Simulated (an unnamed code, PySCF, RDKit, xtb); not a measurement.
# CHCaFSi: from the formula to a structure, part 2 of 2

Given the formula CHCaFSi and nothing else, which arrangement of the atoms is the most stable in the gas at 298.15 K, and what are its properties?

xtb, the unnamed code and PySCF; isolated molecules. Earlier steps stand in the parts before.

### Step 13. Density, orbitals and dipole (PBE0/def2-TZVPD)

File input.yaml:

```yaml
crystal:
  periodic: [false, false, false]
  atoms:
    - symbol: C
      position_ang: [1.248890, -0.177696, 0.490322]
    - symbol: Ca
      position_ang: [-0.764008, -1.157963, -0.582982]
    - symbol: F
      position_ang: [-2.620496, -1.400783, 0.026379]
    - symbol: Si
      position_ang: [2.208901, -0.457365, -0.831215]
    - symbol: H
      position_ang: [0.891564, 0.123427, 1.468515]
basis:
  gaussian: {orbitals: def2-TZVPD}
hamiltonian: {xc: {name: PBE0}}
output: {forces: true, orbitals: {seedname: orbitals}}
```

Run with:

```sh
$ dft run input.yaml --threads 2 --pin off --max-ram 4350MiB --events-out events.jsonl --progress --plain --runs-dir runs
```

What it wrote (excerpt; [...] marks lines left out):

```text
Warning: RAYON_NUM_THREADS=2 ignored (pool sized by the plan → 2); use --threads N
Functional definition: PBE0
  name "PBE0"
[...]
1117 factors; their error is unknown
[...]
mean field -30076.03974857 eV, -1105.2740744879 hartree, gradient 6.6e-5 eV, S^2 0.000000; 0 other end points of the search recorded, 0 dependent functions left out
[...]
reference -30076.03978917 eV, -1105.2740759801 hartree; 25, 25 occupied and 140, 140 virtual orbitals, 1117 factors
[...]
Atom 0 at     1.248890    -0.177696     0.490322 Å, force     0.249994    -0.055308    -0.294142 eV/Å
Atom 1 at    -0.764008    -1.157963    -0.582982 Å, force     0.175323     0.057366     0.022910 eV/Å
Atom 2 at    -2.620496    -1.400783     0.026379 Å, force    -0.104138    -0.024484     0.009203 eV/Å
Atom 3 at     2.208901    -0.457365    -0.831215 Å, force    -0.253371     0.026338     0.230775 eV/Å
Atom 4 at     0.891564     0.123427     1.468515 Å, force    -0.067807    -0.003912     0.031252 eV/Å
Dipole moment:    -0.064980    -0.259298    -0.577158 e Å
```

Run time: 4.8 s. Hardware: 2 threads of Arm Neoverse V1, shared host.

### Step 14. Frequencies after a tight-binding relaxation (GFN2-xTB)

File start.xyz:

```xyz
5
c097
C      1.248890    -0.177696     0.490322
Ca    -0.764008    -1.157963    -0.582982
F     -2.620496    -1.400783     0.026379
Si     2.208901    -0.457365    -0.831215
H      0.891564     0.123427     1.468515
```

Run with:

```sh
$ xtb start.xyz --gfn 2 --ohess tight
```

What it wrote (excerpt; [...] marks lines left out):

```text
[...]
         ::                     SUMMARY                     ::
         :::::::::::::::::::::::::::::::::::::::::::::::::::::
         :: total energy              -9.554009899897 Eh    ::
         :: gradient norm              0.000200022905 Eh/a0 ::
         :: HOMO-LUMO gap              1.826701284240 eV    ::
         ::.................................................::
         :: SCC energy                -9.620329655399 Eh    ::
         :: -> isotropic ES            0.105767231358 Eh    ::
         :: -> anisotropic ES          0.002633329633 Eh    ::
         :: -> anisotropic XC         -0.012356829198 Eh    ::
         :: -> dispersion             -0.002817777701 Eh    ::
         :: repulsion energy           0.066319755502 Eh    ::
         :: add. restraining           0.000000000000 Eh    ::
         :: total charge              -0.000000000000 e     ::
         :::::::::::::::::::::::::::::::::::::::::::::::::::::
[...]
          | TOTAL ENERGY               -9.554009899715 Eh   |
          | TOTAL ENTHALPY             -9.532631991316 Eh   |
          | TOTAL FREE ENERGY          -9.570972847704 Eh   |
          | GRADIENT NORM               0.000200511529 Eh/α |
[...]
```

### Step 15. Electronic excitations (TD-B3LYP/def2-SVPD)

An in-house driver calls PySCF's response routines at TD-B3LYP/def2-SVPD; it has no typed input.

What it wrote:

```text
coarse grid: 6840 points
cycle   1  E = -1105.1435180233  dE =  1.510e-01  |g| = 9.592e-01  |ddm| = 3.214e+00
cycle   2  E = -1103.6648274220  dE =  1.479e+00  |g| = 2.478e+00  |ddm| = 2.853e+00
cycle   3  E = -1105.3669299130  dE = -1.702e+00  |g| = 1.181e-01  |ddm| = 2.205e+00
cycle   4  E = -1105.3701303180  dE = -3.200e-03  |g| = 8.807e-02  |ddm| = 3.875e-01
cycle   5  E = -1105.3729902353  dE = -2.860e-03  |g| = 3.523e-02  |ddm| = 1.680e-01
cycle   6  E = -1105.3732213761  dE = -2.311e-04  |g| = 1.562e-02  |ddm| = 4.289e-02
cycle   7  E = -1105.3733057811  dE = -8.441e-05  |g| = 2.154e-03  |ddm| = 1.904e-02
cycle   8  E = -1105.3733072422  dE = -1.461e-06  |g| = 6.304e-04  |ddm| = 3.492e-03
final grid: 53184 points
cycle   9  E = -1105.4194524393  dE = -4.438e-05  |g| = 2.606e-03  |ddm| = 2.617e-02
cycle  10  E = -1105.4194488127  dE =  3.627e-06  |g| = 4.713e-03  |ddm| = 6.573e-03
cycle  11  E = -1105.4194535251  dE = -4.712e-06  |g| = 1.077e-03  |ddm| = 4.653e-03
cycle  12  E = -1105.4194538485  dE = -3.233e-07  |g| = 5.799e-04  |ddm| = 1.595e-03
cycle  13  E = -1105.4194539381  dE = -8.963e-08  |g| = 1.163e-04  |ddm| = 5.310e-04
cycle  14  E = -1105.4194539417  dE = -3.628e-09  |g| = 1.725e-05  |ddm| = 2.048e-04
cycle  15  E = -1105.4194539418  dE = -9.186e-11  |g| = 4.109e-06  |ddm| = 3.298e-05
converged SCF energy = -1105.4194539418

Static polarisability (au): isotropic 76.441, principal 61.259 71.778 96.287

Singlet excitations
state   eV       nm        f      main configurations
  1   2.8080    441.5   0.00293   H->L 0.82, H->L+1 0.17
  2   3.3450    370.7   0.01841   H->L+1 0.82, H->L 0.17
  3   3.5570    348.6   0.02658   H-1->L 0.71, H->L+2 0.21
  4   3.8949    318.3   0.04415   H-1->L+1 0.65, H-1->L 0.18, H->L+2 0.14
  5   4.2909    288.9   0.00486   H-1->L+2 0.95
  6   4.3833    282.9   0.03121   H-2->L 0.75, H->L+2 0.13
  7   4.6392    267.3   0.01949   H->L+3 0.97
  8   4.6613    266.0   0.02991   H->L+2 0.34, H->L+4 0.30, H-2->L 0.13

Triplet excitations (Tamm-Dancoff, eV): 2.5172 2.6530 3.1934
```

The roots found:

```
excited state  energy (eV)  strength
            1        2.808    0.0029
            2        3.345    0.0184
            3        3.557    0.0266
            4        3.895    0.0442
            5        4.291    0.0049
            6        4.383    0.0312
            7        4.639    0.0195
            8        4.661    0.0299
```

### Step 16. NMR shieldings (GIAO PBE0/pcSseg-1)

An in-house driver calls PySCF's response routines at GIAO PBE0/pcSseg-1; it has no typed input.

What it wrote:

```text
coarse grid: 6840 points
cycle   1  E = -1104.8882427936  dE =  1.200e-01  |g| = 9.517e-01  |ddm| = 2.824e+00
cycle   2  E = -1103.8448814416  dE =  1.043e+00  |g| = 2.233e+00  |ddm| = 2.143e+00
cycle   3  E = -1105.0876052348  dE = -1.243e+00  |g| = 1.261e-01  |ddm| = 1.725e+00
cycle   4  E = -1105.0897164717  dE = -2.111e-03  |g| = 1.111e-01  |ddm| = 2.915e-01
cycle   5  E = -1105.0932555158  dE = -3.539e-03  |g| = 5.116e-02  |ddm| = 1.371e-01
cycle   6  E = -1105.0938683693  dE = -6.129e-04  |g| = 8.605e-03  |ddm| = 4.003e-02
cycle   7  E = -1105.0938902638  dE = -2.189e-05  |g| = 1.764e-03  |ddm| = 1.014e-02
cycle   8  E = -1105.0938910037  dE = -7.399e-07  |g| = 3.248e-04  |ddm| = 2.469e-03
final grid: 53184 points
cycle   9  E = -1105.1083796970  dE = -3.831e-05  |g| = 4.290e-03  |ddm| = 1.176e-02
cycle  10  E = -1105.1083587570  dE =  2.094e-05  |g| = 9.102e-03  |ddm| = 9.925e-03
cycle  11  E = -1105.1083837140  dE = -2.496e-05  |g| = 1.373e-03  |ddm| = 8.230e-03
cycle  12  E = -1105.1083843051  dE = -5.911e-07  |g| = 2.880e-04  |ddm| = 1.707e-03
cycle  13  E = -1105.1083843233  dE = -1.819e-08  |g| = 1.323e-04  |ddm| = 3.180e-04
cycle  14  E = -1105.1083843259  dE = -2.661e-09  |g| = 2.726e-05  |ddm| = 8.488e-05
cycle  15  E = -1105.1083843261  dE = -1.837e-10  |g| = 4.256e-06  |ddm| = 3.133e-05
converged SCF energy = -1105.1083843261

GIAO shielding tensors (ppm)
atom      isotropic    diamagn.    paramagn.     s11        s22        s33       span
  0 C       24.290     262.086    -237.797   -108.996    -75.283    257.147    366.143
  1 Ca    1008.743    1420.822    -412.079    749.698    911.915   1364.617    614.919
  2 F       51.640     478.486    -426.846   -166.177   -157.021    478.118    644.294
  3 Si     258.137     880.827    -622.690    -66.689     88.231    752.869    819.558
  4 H       28.950      31.123      -2.173     22.688     22.706     41.458     18.769
```

Isotropic shieldings (absolute, not shifts):

```
atoms  shielding (ppm)
   C1             24.3
  Ca2           1008.7
   F3             51.6
  Si4            258.1
   H5            28.95
```

### Step 17. The cation at the same geometry (PBE0/def2-TZVPD)

File input.yaml:

```yaml
crystal:
  periodic: [false, false, false]
  atoms:
    - {symbol: C, position_ang: [1.248890, -0.177696, 0.490322]}
    - {symbol: Ca, position_ang: [-0.764008, -1.157963, -0.582982]}
    - {symbol: F, position_ang: [-2.620496, -1.400783, 0.026379]}
    - {symbol: Si, position_ang: [2.208901, -0.457365, -0.831215]}
    - {symbol: H, position_ang: [0.891564, 0.123427, 1.468515]}
basis:
  gaussian: {orbitals: def2-TZVPD}
total_charge: 1
magnetization: {spin_polarized: true, initial_magnetization: 1}
hamiltonian: {xc: pbe0}
```

Run with:

```sh
$ dft run input.yaml --threads 2 --pin off --max-ram 4350MiB --events-out events.jsonl --progress --plain --runs-dir runs
```

What it wrote (excerpt; [...] marks lines left out):

```text
Warning: RAYON_NUM_THREADS=2 ignored (pool sized by the plan → 2); use --threads N
[... 2 set-up lines as earlier in the session ...]
[...]
1117 factors; their error is unknown
[...]
mean field -30067.81312717 eV, -1104.9717517277 hartree, gradient 1.9e-5 eV, S^2 0.755551; 4 other end points of the search recorded, 0 dependent functions left out
reference -30067.81316461 eV, -1104.9717531037 hartree; 25, 24 occupied and 140, 141 virtual orbitals, 1117 factors
Total energy: -30067.81316461 eV, -1104.9717531037 hartree
```

Run time: 16 s. Hardware: 2 threads of Arm Neoverse V1, shared host; peak memory 0.49 GiB.

Difference from the parent: 8.23 eV.

### Step 18. The anion at the same geometry (PBE0/def2-TZVPD)

Edit input.yaml of step 17 so:

```diff
@@ -9,5 +9,11 @@
 basis:
-  gaussian: {orbitals: def2-TZVPD}
-total_charge: 1
-magnetization: {spin_polarized: true, initial_magnetization: 1}
-hamiltonian: {xc: pbe0}
+  gaussian:
+    orbitals: def2-TZVPD
+magnetization:
+  spin_polarized: true
+  initial_magnetization: 1
+hamiltonian:
+  xc: {name: PBE0}
+scf:
+  lower_state_search: "off"
+total_charge: -1
```

Run with:

```sh
$ dft run input.yaml --threads 2 --pin off --max-ram 4350MiB --events-out events.jsonl --progress --plain --runs-dir runs
```

What it wrote (excerpt; [...] marks lines left out):

```text
Warning: RAYON_NUM_THREADS=2 ignored (pool sized by the plan → 2); use --threads N
[... 2 set-up lines as earlier in the session ...]
[...]
1117 factors; their error is unknown
[...]
mean field -30076.75049296 eV, -1105.3001938626 hartree, gradient 2.9e-6 eV, S^2 0.755217; 0 other end points of the search recorded, 0 dependent functions left out
reference -30076.75053327 eV, -1105.3001953438 hartree; 26, 25 occupied and 139, 140 virtual orbitals, 1117 factors
Total energy: -30076.75053327 eV, -1105.3001953438 hartree
Checks for a lower state left out: stability, starts, cluster_reference, orbital_swaps, neighbouring_geometries, increment
```

Run time: 5.7 s. Hardware: 2 threads of Arm Neoverse V1, shared host.

Parent less the species with the added electron: 0.71 eV.

### Step 19. The triplet at the same geometry (PBE0/def2-TZVPD)

File input.yaml:

```yaml
crystal:
  periodic: [false, false, false]
  atoms:
    - symbol: C
      position_ang: [1.248890, -0.177696, 0.490322]
    - symbol: Ca
      position_ang: [-0.764008, -1.157963, -0.582982]
    - symbol: F
      position_ang: [-2.620496, -1.400783, 0.026379]
    - symbol: Si
      position_ang: [2.208901, -0.457365, -0.831215]
    - symbol: H
      position_ang: [0.891564, 0.123427, 1.468515]
basis:
  gaussian:
    orbitals: def2-TZVPD
hamiltonian:
  xc: {name: PBE0}
magnetization:
  spin_polarized: true
  initial_magnetization: 2
```

Run with:

```sh
$ dft run input.yaml --threads 2 --pin off --max-ram 4350MiB --events-out events.jsonl --progress --plain --runs-dir runs
```

What it wrote (excerpt; [...] marks lines left out):

```text
Warning: RAYON_NUM_THREADS=2 ignored (pool sized by the plan → 2); use --threads N
[... 2 set-up lines as earlier in the session ...]
[...]
1117 factors; their error is unknown
[...]
mean field -30073.57124091 eV, -1105.1833585048 hartree, gradient 1.3e-5 eV, S^2 2.012035; 6 other end points of the search recorded, 0 dependent functions left out
reference -30073.57128367 eV, -1105.1833600762 hartree; 26, 24 occupied and 139, 141 virtual orbitals, 1117 factors
Total energy: -30073.57128367 eV, -1105.1833600762 hartree
```

It took 34 s on 2 threads of Arm Neoverse V1, shared host; peak memory 0.68 GiB.

It lies 2.47 eV above the singlet.

### Step 20. Stability of the closed-shell solution (PBE0/def2-SVP)

File run.py:

```python
# [F][Ca-]1[CH]=[Si+]1
from pyscf import gto, dft

mol = gto.Mole()
mol.atom = '''
C    1.248890  -0.177696   0.490322
Ca  -0.764008  -1.157963  -0.582982
F   -2.620496  -1.400783   0.026379
Si   2.208901  -0.457365  -0.831215
H    0.891564   0.123427   1.468515
'''
mol.verbose = 3
mol.max_memory = 3100
mol.basis = 'def2-svp'
mol.spin = 0
mol.build()

mf = dft.RKS(mol, xc='pbe0')
mf = mf.density_fit(auxbasis='def2-universal-jkfit')
mf.grids.level = 3
mf.max_cycle = 100
mf.kernel()
if not mf.converged:
    mf = mf.newton().run(mf.mo_coeff, mf.mo_occ)

energy = mf.e_tot
print(f'total energy: {energy:.8f} hartree')
mo_i, mo_e, stable_i, stable_e = mf.stability(internal=True, external=True, return_status=True)
print('stable: internal', stable_i, 'external', stable_e)
```

Run with:

```sh
$ OMP_NUM_THREADS=2 python run.py
```

What it wrote:

```text
converged SCF energy = -1104.91948372922
total energy: -1104.91948373 hartree
<class 'pyscf.df.df_jk.DFRKS'> wavefunction is stable in the internal stability analysis
<class 'pyscf.df.df_jk.DFRKS'> wavefunction is stable in the real -> complex stability analysis
<class 'pyscf.df.df_jk.DFRKS'> wavefunction is stable in the RHF/RKS -> UHF/UKS stability analysis
stable: internal True external True
```

### Step 21. Results

This closing draws on all 2 parts.

```
                                                        quantity                                                                               value
                                          lowest structure found                                                    [F][Ca]1[CH][Si]1 ‡, singlet, Cs
                                                   next finalist                                F[Si]1=[CH][Ca]1, singlet, 28.6 kcal/mol higher in G
                       share at equilibrium, among the finalists                                                                             100.0 %
                                                          funnel  37 starts, 13 minima at GFN2-xTB, 7 screening runs, 2 rescued, 3 relaxed, 3 ranked
harmonic wavenumbers, lowest and highest (B3LYP-D3(BJ)/6-311G**)                                                                    31 and 3201 cm⁻¹
                             rotational constants, same geometry                                                       0.6997, 0.05116, 0.04767 cm⁻¹
                                 dipole moment (PBE0/def2-TZVPD)                                                                              3.06 D
                                   HOMO energy (PBE0/def2-TZVPD)                                                                            -6.35 eV
                                   LUMO energy (PBE0/def2-TZVPD)                                                                            -1.94 eV
                                 HOMO–LUMO gap (PBE0/def2-TZVPD)                                                                             4.41 eV
                          lowest excitation (TD-B3LYP/def2-SVPD)                                                                 2.81 eV (f = 0.003)
                    strongest of the states computed, same level                                                                 3.89 eV (f = 0.044)
             lowest triplet excitation, same level, Tamm-Dancoff                                                                             2.52 eV
                                      vertical ionisation energy                                                                             8.23 eV
                                      vertical electron affinity                                                                             0.71 eV
                                   vertical triplet less singlet                                                                            +2.47 eV
```

In words: The search ends on `[F][Ca]1[CH][Si]1` ‡. Among the finalists first place is clear (28.6 kcal/mol); structures outside the list aren't covered. r2SCAN-D4/def2-SVP, B3LYP-D3(BJ)/6-311G**, HF/def2-TZVPP and MP2/def2-TZVPP already put its bonding pattern lowest among the structures in one piece. A large T1 diagnostic among the finalists warns that one reference determinant may not suffice. It concerns: the finalist F[Si]1=[CH][Ca]1 (singlet); the finalist [F][Ca]1[C][SiH]1 ‡ (singlet). Lowest found is not proven lowest: the search is finite, and each finalist counts with one conformer. Bonds to the alkali or alkaline-earth atom are largely ionic, and its place along soft bends is ill-defined.

‡ marks the bonded skeleton alone, with all bonds drawn single: no Lewis structure was assigned that passes a check against the bond lengths.
